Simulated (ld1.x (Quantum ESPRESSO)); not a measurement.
# Pseudopotential generation for barium: TM, LDA (PW92)

Aim: build the potential from the settings below, then test how well it stands in for the atom: other configurations, scattering, ghost states and the plane-wave cutoff that it needs.

Program: ld1.x (Quantum ESPRESSO) 7.5. Reference atom: LDA (PW92), scalar-relativistic, spherical and spin-unpolarised. All values are calculated.

### 1 Starting point

Typed settings, in words:

```
element                 : barium (Ba, Z = 56)
type                    : norm-conserving Troullier–Martins (Kleinman–Bylander form)
frozen core             : [Xe]
valence charge          : 2
reference configuration : 5d0 6s2 6p0
partial waves           : 6s (bound): rc 3.80 bohr; 5d (bound, empty): rc 2.80 bohr; 6p (bound, empty): rc 3.50 bohr
local potential         : the p channel
core correction         : not asked for
```

The nodes and maxima of the atom's own shells, from an earlier all-electron run, set the scale for the radii.

All-electron outer shells of the reference configuration (LDA (PW92), scalar-relativistic, ld1.x):

```json
{"shell": "5s", "level (eV)": "-33.80", "outermost node (bohr)": "0.80", "outermost maximum (bohr)": "1.47"}
{"shell": "5p", "level (eV)": "-18.81", "outermost node (bohr)": "0.86", "outermost maximum (bohr)": "1.67"}
{"shell": "6s", "level (eV)": "-3.35", "outermost node (bohr)": "1.96", "outermost maximum (bohr)": "4.05"}
{"shell": "5d", "level (eV)": "-2.13", "outermost node (bohr)": "1.00", "outermost maximum (bohr)": "2.52"}
{"shell": "6p", "level (eV)": "-1.28", "outermost node (bohr)": "2.36", "outermost maximum (bohr)": "5.40"}
```

### 2 Generation

Contents of Ba.in:

```
 &input
   title='Ba', zed=56., rel=1, dft='PW', iswitch=3,
   config='[Xe] 5d0 6s2 6p0',
   nld=3, rlderiv=4.10, eminld=-2.0, emaxld=5.0, deld=0.02
 /
 &inputp
   pseudotype=2, tm=.true., lloc=1,
   nlcc=.false.,
   file_pseudopw='Ba.UPF', file_wfcaegen='ae.wfc', file_wfcncgen='nc.wfc', file_beta='beta', file_chi='chi'
 /
3
6S  1  0   2.00   0.00  3.80  3.80  0.0
5D  3  2   0.00   0.00  2.80  2.80  0.0
6P  2  1   0.00   0.00  3.50  3.50  0.0
 &test
   configts(1)='5d0 6s2 6p0'
 /
```

Command:

```bash
$ ld1.x < Ba.in > Ba.out
```

The output, Ba.out (without the banner and most projector matrices):

```text
     Program LD1 v.7.5
     --------------------------- All-electron run ----------------------------

     Ba
     scalar relativistic calculation

     atomic number is 56.00
     dft =PW   lsd =0 sic =0 latt =0  beta=0.20 tr2=1.0E-14
     Exchange-correlation= PW
                           (   1   4   0   0   0   0   0)
     mesh =1251 r(mesh) =  99.44933 a.u. xmin = -7.00 dx = 0.01250
     1 Ry =  13.60569312 eV, c = 137.03599908

     n l     nl                  e(Ry)          e(Ha)          e(eV)
     1 0     1S 1( 2.00)     -2735.6823     -1367.8412    -37220.8539
     2 0     2S 1( 2.00)      -432.4792      -216.2396     -5884.1792
     2 1     2P 1( 6.00)      -388.0109      -194.0055     -5279.1573
     3 0     3S 1( 2.00)       -91.2544       -45.6272     -1241.5790
     3 1     3P 1( 6.00)       -76.9970       -38.4985     -1047.5976
     4 0     4S 1( 2.00)       -17.8791        -8.9395      -243.2569
     4 1     4P 1( 6.00)       -13.2752        -6.6376      -180.6183
     3 2     3D 1(10.00)       -56.2332       -28.1166      -765.0914
     5 0     5S 1( 2.00)        -2.4846        -1.2423       -33.8049
     5 1     5P 1( 6.00)        -1.3822        -0.6911       -18.8051
     4 2     4D 1(10.00)        -6.5894        -3.2947       -89.6537
     5 2     5D 1( 0.00)        -0.1568        -0.0784        -2.1335
     6 0     6S 1( 2.00)        -0.2460        -0.1230        -3.3475
     6 1     6P 1( 0.00)        -0.0941        -0.0470        -1.2797

     final scf error:  4.1E-15 reached in  27 iterations

     Etot =  -16258.621398 Ry,   -8129.310699 Ha, -221209.813345 eV

     Ekin =   17160.008898 Ry,    8580.004449 Ha,  233473.815050 eV
     Encl =  -39353.487609 Ry,  -19676.743805 Ha, -535431.475733 eV
     Eh   =    6317.205423 Ry,    3158.602711 Ha,   85949.958378 eV
     Exc  =    -382.348109 Ry,    -191.174055 Ha,   -5202.111040 eV

     normalization and overlap integrals

     s(1S/1S) =  1.000000  <r> =   0.0256  <r2> =    0.0009  r(max) =   0.0164
     s(2S/2S) =  1.000000  <r> =   0.1098  <r2> =    0.0142  r(max) =   0.0930
     s(2P/2P) =  1.000000  <r> =   0.0962  <r2> =    0.0113  r(max) =   0.0742
     s(3S/3S) =  1.000000  <r> =   0.2924  <r2> =    0.0977  r(max) =   0.2657
     s(3P/3P) =  1.000000  <r> =   0.2903  <r2> =    0.0977  r(max) =   0.2624
     s(4S/4S) =  1.000000  <r> =   0.6742  <r2> =    0.5132  r(max) =   0.6217
     s(4P/4P) =  1.000000  <r> =   0.7160  <r2> =    0.5833  r(max) =   0.6535
     s(3D/3D) =  1.000000  <r> =   0.2667  <r2> =    0.0840  r(max) =   0.2148
     s(5S/5S) =  1.000000  <r> =   1.6352  <r2> =    3.0095  r(max) =   1.4728
     s(5P/5P) =  1.000000  <r> =   1.9215  <r2> =    4.1983  r(max) =   1.6689
     s(4D/4D) =  1.000000  <r> =   0.8010  <r2> =    0.7458  r(max) =   0.6957
     s(5D/5D) =  1.000000  <r> =   3.5274  <r2> =   15.1927  r(max) =   2.5210
     s(6S/6S) =  1.000000  <r> =   4.7205  <r2> =   25.2146  r(max) =   4.0538
     s(6P/6P) =  1.000000  <r> =   6.3602  <r2> =   46.0743  r(max) =   5.4040

     ------------------------ End of All-electron run ------------------------

     --------------------- Generating NC pseudopotential ---------------------

      Generating local pot.: lloc=1, matching radius rcloc =   3.5000

      Wfc   6S  rcut= 3.761  Using Troullier-Martins method

      Wfc   5D  rcut= 2.786  Using Troullier-Martins method

     ------------------- End of pseudopotential generation -------------------

     [... the all-electron block is printed once more ...]


     Computing logarithmic derivative in   4.07927
     Computing logarithmic derivative in   4.07927
     Computing the partial wave expansion
     R is outside the sphere for l=    0 j= 0.00
       no projector for channel:   1
     R is outside the sphere for l=    2 j= 0.00

     ---------------------- Testing the pseudopotential ----------------------

     Ba
     scalar relativistic calculation

     atomic number is 56.00   valence charge is  2.00
     dft =PW   lsd =0 sic =0 latt =0  beta=0.20 tr2=1.0E-14
     mesh =1251 r(mesh) =  99.44933 xmin = -7.00 dx = 0.01250

     n l     nl             e AE (Ry)        e PS (Ry)    De AE-PS (Ry)
     3 2     5D   1( 0.00)       -0.15681       -0.15681       -0.00000
     1 0     6S   1( 2.00)       -0.24604       -0.24604        0.00000
     2 1     6P   1( 0.00)       -0.09405       -0.09405        0.00000

     eps = 3.6E-16  iter =  4

     Etot =  -16258.621398 Ry,   -8129.310699 Ha, -221209.813345 eV
     Etotps =    -1.121376 Ry,      -0.560688 Ha,     -15.257097 eV

     Ekin =       0.254572 Ry,       0.127286 Ha,       3.463631 eV
     Encl =      -1.351743 Ry,      -0.675872 Ha,     -18.391407 eV
     Ehrt =       0.761543 Ry,       0.380771 Ha,      10.361317 eV
     Ecxc =      -0.442314 Ry,      -0.221157 Ha,      -6.017990 eV
     Epseu=      -0.343433 Ry,      -0.171717 Ha,      -4.672649 eV

     ---------------------- End of pseudopotential test ----------------------
```

It took 1.9 s on 1 thread of Neoverse-V1, shared host. This counts the later configuration tests of the new file too.

All-electron and pseudo partial waves u(r) = r·R(r), from the program's wave files:

```csv
r (bohr),5d AE,5d PS,6p AE,6p PS
0.190,0.1434,0.0016,-0.0715,0.0103
0.380,-0.0924,0.0120,0.0406,0.0380
0.570,-0.2323,0.0383,0.1112,0.0749
0.760,-0.1802,0.0836,0.0444,0.1102
0.950,-0.0397,0.1468,-0.0596,0.1346
1.140,0.1151,0.2227,-0.1412,0.1442
1.330,0.2519,0.3033,-0.1839,0.1405
1.520,0.3604,0.3799,-0.1904,0.1292
1.710,0.4405,0.4456,-0.1695,0.1161
1.900,0.4956,0.4960,-0.1300,0.1057
2.090,0.5305,0.5301,-0.0795,0.1004
2.280,0.5494,0.5492,-0.0237,0.1020
2.470,0.5563,0.5563,0.0334,0.1114
2.660,0.5543,0.5543,0.0892,0.1300
2.850,0.5458,0.5458,0.1420,0.1583
3.040,0.5329,0.5329,0.1909,0.1949
3.230,0.5168,0.5168,0.2353,0.2356
3.420,0.4988,0.4988,0.2749,0.2749
3.610,0.4794,0.4794,0.3099,0.3099
3.800,0.4594,0.4594,0.3403,0.3403
3.990,0.4390,0.4390,0.3663,0.3663
4.180,0.4185,0.4185,0.3881,0.3881
4.370,0.3981,0.3981,0.4059,0.4059
4.560,0.3781,0.3781,0.4200,0.4200
4.750,0.3584,0.3584,0.4307,0.4307
4.940,0.3393,0.3393,0.4383,0.4383
```

### 3 Configuration tests

Contents of Ba.test.in:

```
 &input
   title='Ba', zed=56., rel=1, dft='PW', iswitch=2,
   config='[Xe] 5d0 6s2 6p0'
 /
 &test
   file_pseudo='Ba.UPF', nconf=10,
   configts(1)='5d0 6s2 6p0',
   configts(2)='5d0 6s1 6p0',
   configts(3)='5d0 6s1.5 6p0',
   configts(4)='5d0 6s1 6p1',
   configts(5)='5d0.5 6s1.5 6p0',
   configts(6)='5d1 6s0 6p0',
   configts(7)='5d1 6s1 6p0',
   configts(8)='5d0 6s0 6p1',
   configts(9)='5d0 6s1 6p0', lsdts(9)=1,
   configts(10)='5d0 6s1.5 6p0', lsdts(10)=1
 /
```

Command:

```bash
$ ld1.x < Ba.test.in > Ba.test.out
```

Ba.test.out, the pseudopotential blocks:

```text
     ---------------------- Testing the pseudopotential ----------------------

     Ba
     scalar relativistic calculation

     atomic number is 56.00   valence charge is  2.00
     dft =PW   lsd =0 sic =0 latt =0  beta=0.20 tr2=1.0E-14
     mesh =1251 r(mesh) =  99.44933 xmin = -7.00 dx = 0.01250

     n l     nl             e AE (Ry)        e PS (Ry)    De AE-PS (Ry)
     3 2     5D   1( 0.00)       -0.15681       -0.15681       -0.00000
     1 0     6S   1( 2.00)       -0.24604       -0.24604        0.00000
     2 1     6P   1( 0.00)       -0.09405       -0.09406        0.00000

     eps = 3.2E-15  iter =  4

     Etot =  -16258.621398 Ry,   -8129.310699 Ha, -221209.813345 eV
     Etotps =    -1.121376 Ry,      -0.560688 Ha,     -15.257100 eV

     Ekin =       0.254572 Ry,       0.127286 Ha,       3.463629 eV
     Encl =      -1.351744 Ry,      -0.675872 Ha,     -18.391407 eV
     Ehrt =       0.761543 Ry,       0.380771 Ha,      10.361318 eV
     Ecxc =      -0.442314 Ry,      -0.221157 Ha,      -6.017990 eV
     Epseu=      -0.343433 Ry,      -0.171717 Ha,      -4.672650 eV

     ---------------------- End of pseudopotential test ----------------------

     ---------------------- Testing the pseudopotential ----------------------

     Ba
     [...]
     n l     nl             e AE (Ry)        e PS (Ry)    De AE-PS (Ry)
     3 2     5D   1( 0.00)       -0.53332       -0.51808       -0.01524  !
     1 0     6S   1( 1.00)       -0.57481       -0.56749       -0.00732  !
     2 1     6P   1( 0.00)       -0.37629       -0.37757        0.00127

     eps = 3.2E-15  iter = 11

     Etot =  -16258.214314 Ry,   -8129.107157 Ha, -221204.274680 eV
     Etotps =    -0.716727 Ry,      -0.358364 Ha,      -9.751574 eV
     dEtot_ae =       0.407084 Ry
     dEtot_ps =       0.404649 Ry,   Delta E=       0.002436 Ry

     [...]
     ---------------------- End of pseudopotential test ----------------------

     ---------------------- Testing the pseudopotential ----------------------

     Ba
     [...]
     n l     nl             e AE (Ry)        e PS (Ry)    De AE-PS (Ry)
     3 2     5D   1( 0.00)       -0.33700       -0.33269       -0.00431
     1 0     6S   1( 1.50)       -0.40546       -0.40356       -0.00190
     2 1     6P   1( 0.00)       -0.22984       -0.23003        0.00019

     eps = 5.4E-15  iter =  5

     Etot =  -16258.459034 Ry,   -8129.229517 Ha, -221207.604269 eV
     Etotps =    -0.959381 Ry,      -0.479691 Ha,     -13.053046 eV
     dEtot_ae =       0.162364 Ry
     dEtot_ps =       0.161995 Ry,   Delta E=       0.000369 Ry

     [...]
     ---------------------- End of pseudopotential test ----------------------

     ---------------------- Testing the pseudopotential ----------------------

     Ba
     [...]
     n l     nl             e AE (Ry)        e PS (Ry)    De AE-PS (Ry)
     3 2     5D   1( 0.00)       -0.21874       -0.20044       -0.01830  !
     1 0     6S   1( 1.00)       -0.29108       -0.27936       -0.01172  !
     2 1     6P   1( 1.00)       -0.13078       -0.13040       -0.00039

     eps = 6.3E-15  iter = 21

     Etot =  -16258.465521 Ry,   -8129.232761 Ha, -221207.692532 eV
     Etotps =    -0.969750 Ry,      -0.484875 Ha,     -13.194125 eV
     dEtot_ae =       0.155877 Ry
     dEtot_ps =       0.151626 Ry,   Delta E=       0.004251 Ry

     [...]
     ---------------------- End of pseudopotential test ----------------------

     ---------------------- Testing the pseudopotential ----------------------

     Ba
     [...]
     n l     nl             e AE (Ry)        e PS (Ry)    De AE-PS (Ry)
     3 2     5D   1( 0.50)       -0.12977       -0.14276        0.01298  !
     1 0     6S   1( 1.50)       -0.22955       -0.22819       -0.00136
     2 1     6P   1( 0.00)       -0.08524       -0.08366       -0.00158

     eps = 7.7E-15  iter =  7

     Etot =  -16258.574111 Ry,   -8129.287055 Ha, -221209.169969 eV
     Etotps =    -1.078333 Ry,      -0.539166 Ha,     -14.671461 eV
     dEtot_ae =       0.047287 Ry
     dEtot_ps =       0.043044 Ry,   Delta E=       0.004244 Ry

     [...]
     ---------------------- End of pseudopotential test ----------------------

     ---------------------- Testing the pseudopotential ----------------------

     Ba
     [...]
     n l     nl             e AE (Ry)        e PS (Ry)    De AE-PS (Ry)
     3 2     5D   1( 1.00)       -0.44718       -0.46610        0.01892  !
     1 0     6S   1( 0.00)       -0.51137       -0.49898       -0.01239  !
     2 1     6P   1( 0.00)       -0.32414       -0.31694       -0.00721  !

     eps = 6.9E-16  iter =  7

     Etot =  -16258.160709 Ry,   -8129.080354 Ha, -221203.545347 eV
     Etotps =    -0.680520 Ry,      -0.340260 Ha,      -9.258946 eV
     dEtot_ae =       0.460689 Ry
     dEtot_ps =       0.440856 Ry,   Delta E=       0.019833 Ry

     [...]
     ---------------------- End of pseudopotential test ----------------------

     ---------------------- Testing the pseudopotential ----------------------

     Ba
     [...]
     n l     nl             e AE (Ry)        e PS (Ry)    De AE-PS (Ry)
     3 2     5D   1( 1.00)       -0.10801       -0.12043        0.01242  !
     1 0     6S   1( 1.00)       -0.21590       -0.21012       -0.00578  !
     2 1     6P   1( 0.00)       -0.07846       -0.07371       -0.00475

     eps = 4.0E-15  iter = 14

     Etot =  -16258.522161 Ry,   -8129.261080 Ha, -221208.463154 eV
     Etotps =    -1.034698 Ry,      -0.517349 Ha,     -14.077777 eV
     dEtot_ae =       0.099237 Ry
     dEtot_ps =       0.086679 Ry,   Delta E=       0.012559 Ry

     [...]
     ---------------------- End of pseudopotential test ----------------------

     ---------------------- Testing the pseudopotential ----------------------

     Ba
     [...]
     n l     nl             e AE (Ry)        e PS (Ry)    De AE-PS (Ry)
     3 2     5D   1( 0.00)       -0.59094       -0.40805       -0.18289  !
     1 0     6S   1( 0.00)       -0.61645       -0.46042       -0.15603  !
     2 1     6P   1( 1.00)       -0.41646       -0.21572       -0.20075  !

     eps = 7.1E-15  iter = 32

     Etot =  -16258.015489 Ry,   -8129.007744 Ha, -221201.569527 eV
     Etotps =    -0.434449 Ry,      -0.217225 Ha,      -5.910981 eV
     dEtot_ae =       0.605909 Ry
     dEtot_ps =       0.686927 Ry,   Delta E=      -0.081018 Ry

     [...]
     ---------------------- End of pseudopotential test ----------------------

     ---------------------- Testing the pseudopotential ----------------------

     Ba
     [...]
     n l     nl             e AE (Ry)        e PS (Ry)    De AE-PS (Ry)
     3 2     5D   1( 0.00)       -0.54495       -0.54339       -0.00156
     1 0     6S   1( 1.00)       -0.59265       -0.59039       -0.00226
     2 1     6P   1( 0.00)       -0.39083       -0.39357        0.00273
     3 2     5D   2( 0.00)       -0.51419       -0.44029       -0.07390  !
     1 0     6S   2( 0.00)       -0.54513       -0.49805       -0.04708  !
     2 1     6P   2( 0.00)       -0.34973       -0.32752       -0.02221  !

     eps = 2.7E-16  iter =  7

     Etot =  -16258.225694 Ry,   -8129.112847 Ha, -221204.429512 eV
     Etotps =    -0.733184 Ry,      -0.366592 Ha,      -9.975479 eV
     dEtot_ae =       0.395704 Ry
     dEtot_ps =       0.388192 Ry,   Delta E=       0.007512 Ry

     [...]
     ---------------------- End of pseudopotential test ----------------------

     ---------------------- Testing the pseudopotential ----------------------

     Ba
     [...]
     n l     nl             e AE (Ry)        e PS (Ry)    De AE-PS (Ry)
     3 2     5D   1( 0.00)       -0.34277       -0.34460        0.00184
     1 0     6S   1( 1.00)       -0.41375       -0.41427        0.00052
     2 1     6P   1( 0.00)       -0.23633       -0.23730        0.00097
     3 2     5D   2( 0.00)       -0.32988       -0.31743       -0.01246  !
     1 0     6S   2( 0.50)       -0.39549       -0.39000       -0.00549  !
     2 1     6P   2( 0.00)       -0.22190       -0.22070       -0.00120

     eps = 2.4E-15  iter =  7

     Etot =  -16258.461302 Ry,   -8129.230651 Ha, -221207.635132 eV
     Etotps =    -0.962391 Ry,      -0.481196 Ha,     -13.094000 eV
     dEtot_ae =       0.160096 Ry
     dEtot_ps =       0.158985 Ry,   Delta E=       0.001111 Ry

     [...]
     ---------------------- End of pseudopotential test ----------------------
```

Excitation and ionisation energies from 5d0 6s2 6p0, with the error of the potential. Spin-polarised rows fill open shells by Hund's rule and count from the unpolarised reference.

```csv
valence configuration,charge,ΔE all-electron (eV),error AE − PS (meV)
5d0 6s1 6p0,+1,5.539,+33
5d0 6s1.5 6p0,+0.5,2.209,+5.0
5d0 6s1 6p1,0,2.121,+58
5d0.5 6s1.5 6p0,0,0.643,+58
5d1 6s0 6p0,+1,6.268,+270
5d1 6s1 6p0,0,1.350,+171
5d0 6s0 6p1,+1,8.244,-1102
5d0 6s1 6p0 (spin-polarised),+1,5.384,+102
5d0 6s1.5 6p0 (spin-polarised),+0.5,2.178,+15
```

### 4 Scattering by logarithmic derivatives

Taken from the files of the generation run. The phase is arctan(r·u′/u) with u = r·R, unwrapped, with energies in Ry. A pole is an energy at which the radial function vanishes at the test radius. The pseudo phase is shifted by a multiple of π to meet the all-electron one at the reference energy. Levels narrower than the energy grid can be missing from the poles. The last column is the largest difference on the grid between −1 and +1 Ry.

| channel | radius (bohr) | reference (Ry) | poles AE | poles PS | window around the reference with phases within 0.05 rad (Ry) | largest difference near zero (rad) |
| --- | --- | --- | --- | --- | --- | --- |
| s | 4.08 | -0.25 | 0.82, 4.81 | 0.79, 3.68 | below 1.7 | 0.009 |
| p | 4.08 | -0.09 | -1.34, 1.53 | 0.23, 2.52 | -1.0 to 0.0 | 2.780 |
| d | 4.08 | -0.16 | 0.16, 2.88 | 0.19, 3.92 | below 0.5 | 0.141 |

Phases (rad) along the scan:

```csv
E (Ry),p AE,p PS,s AE,s PS
-2.00,1.365,-1.759,1.376,1.369
-1.52,1.217,-1.789,1.330,1.326
-1.04,-1.785,-1.838,1.243,1.240
-0.56,-1.907,-1.935,0.961,0.958
-0.08,-2.252,-2.252,-0.802,-0.804
0.40,-3.965,-5.587,-1.439,-1.444
0.88,-4.540,-7.320,-1.583,-1.592
1.36,-4.682,-7.656,-1.673,-1.693
1.84,-4.761,-7.770,-1.789,-1.858
2.32,-4.839,-7.833,-2.136,-3.017
2.80,-4.976,-7.883,-3.998,-4.465
3.28,-5.639,-7.936,-4.494,-4.641
3.76,-7.432,-8.032,-4.611,-4.725
4.24,-7.691,-8.613,-4.668,-4.812
4.72,-7.774,-10.747,-4.706,-5.038
```

### 5 Plane-wave convergence, by spherical Bessel functions

A separate test, outside the generator: the pseudo-atom's Hamiltonian at the reference potential is diagonalised in spherical Bessel functions j_l(qr) that vanish at 20 bohr, with q² up to the cutoff.

All-electron valence levels (Ry): 6s -0.2460, 5d -0.1568, 6p -0.0940. The lowest levels of each channel (Ry) by cutoff; the last column sums, over occupied levels, occupation times the distance from the level at 400 Ry. A positive value at high cutoff is not a bound level.

```csv
cutoff (Ry),s #1,s #2,d #1,p #1,f #1,Σ f·Δε (mRy)
6,-3.1716,-0.2456,-0.1270,-0.0880,0.0855,0.8
8,-3.4494,-0.2460,-0.1517,-0.0906,0.0855,0.1
10,-3.5045,-0.2460,-0.1557,-0.0920,0.0855,0.1
400,-3.5667,-0.2460,-0.1568,-0.0940,0.0855,0.0
```

The sum stays within 10 mRy from 6 Ry or less and within 1 mRy from 6 Ry or less. The sum leaves out empty levels, which can need more. Ghost test: ghost state, bound below the all-electron valence or empty levels of the same l: s at -48.5 eV.

### 6 Summary of results

| quantity | value |
| --- | --- |
| cutoffs for 10 and 1 mRy, occupied levels | 6 Ry or less and 6 Ry or less |
| bound ghosts | s at -48.53 eV |
| largest test error (AE − PS), unpolarised tests | -1102 meV, for 5d0 6s0 6p1 |
| largest phase difference near zero energy, channels read | 2.780 rad |

In words: It has a bound ghost (s), a state that the atom doesn't have, and that rules the file out. The worst unpolarised test, 5d0 6s0 6p1, is off by 1102 meV on 8.2 eV; by total energies transferability rates as poor. By its cutoff, 6 Ry or less for the looser tolerance, it is soft on the atom at that tolerance. That counts occupied waves only; other projectors can need more. Of the channels read, p scatters worst near zero energy, by up to 2.78 rad. The pseudo curves have a pole with no partner nearby in the atom's: p at 0.23 Ry. At positive energy that is a spurious or a displaced resonance. All of this concerns the isolated atom, not yet a solid.
